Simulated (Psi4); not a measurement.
# A workflow on C2H3F2Ga (SMILES C=[CH][Ga]([F])[F]), part 3 of 3

Psi4 1.11. Earlier steps stand in the parts before.

**6. The series**

```
run                                                                  level  geom maxiter  max force g convergence   energy (Eh)  dipole moment (D)  HOMO energy (eV)  LUMO energy (eV)  wall time
  1                                      PBE-D4/def2-SVP (density fitting)            60                   0.0005  -2201.574833               3.43             -7.61             -2.54       57 s
  2                                    PBE0-D4/def2-TZVP (density fitting)            50                   0.0002  -2202.205263               3.72             -8.95             -1.72    1.7 min
  3                                    PBE0-D4/def2-TZVP (density fitting)             –                        –  -2202.205263               3.72                 –                 –     11 min
  4                                    PBE-D4/def2-TZVPP (density fitting)             –                        –  -2202.162729               3.59             -7.80             -2.63       27 s
  5                                 r2SCAN-D4/def2-TZVPP (density fitting)             –                        –  -2202.606430               3.67             -8.03             -2.45       51 s
  6                                  B3LYP-D4/def2-TZVPP (density fitting)             –                        –  -2202.807872               3.74             -8.71             -1.99       21 s
  7                                   PBE0-D4/def2-TZVPP (density fitting)             –                        –  -2202.206401               3.71             -8.95             -1.73       24 s
  8                                   wB97M-V/def2-TZVPP (density fitting)             –                        –  -2202.557718               3.64            -11.27              0.19       61 s
  9  CCSD(T)/def2-TZVPP (density fitting, density fitting for correlation)             –                        –  -2200.892623                  –            -11.30              1.53     25 min
 10      MP2/def2-QZVPP (density fitting, density fitting for correlation)             –                        –  -2201.212801                  –            -11.31              1.34       22 s
```

**7. What came out**

This closing draws on all 3 parts.

```
                                                            quantity           value
                                run 10, MP2/def2-QZVPP: total energy  -2201.21280 Eh
         run 10, MP2/def2-QZVPP: HOMO energy (Hartree–Fock orbitals)       -11.31 eV
         run 10, MP2/def2-QZVPP: LUMO energy (Hartree–Fock orbitals)         1.34 eV
       run 10, MP2/def2-QZVPP: HOMO–LUMO gap (Hartree–Fock orbitals)        12.64 eV
run 10, MP2/def2-QZVPP: correlation energy (13 core orbitals frozen)     -1357.1 mEh
```

**Reading.** Over runs 3, 4, 5, 6, 7, 8 the dipole moment (its size) runs from 3.59 D (PBE-D4/def2-TZVPP) to 3.74 D (B3LYP-D4/def2-TZVPP). Over runs 4, 5, 6, 7, 8 the HOMO–LUMO gap runs from 5.17 eV (PBE-D4/def2-TZVPP) to 11.46 eV (wB97M-V/def2-TZVPP). Totals of different functionals can't be ranked against each other. All runs together took 42 min, the longest 25 min.

Hardware for the timed runs behind this: 2 threads of AMD EPYC 7R43 (Zen 3). The hosts were shared with other jobs.
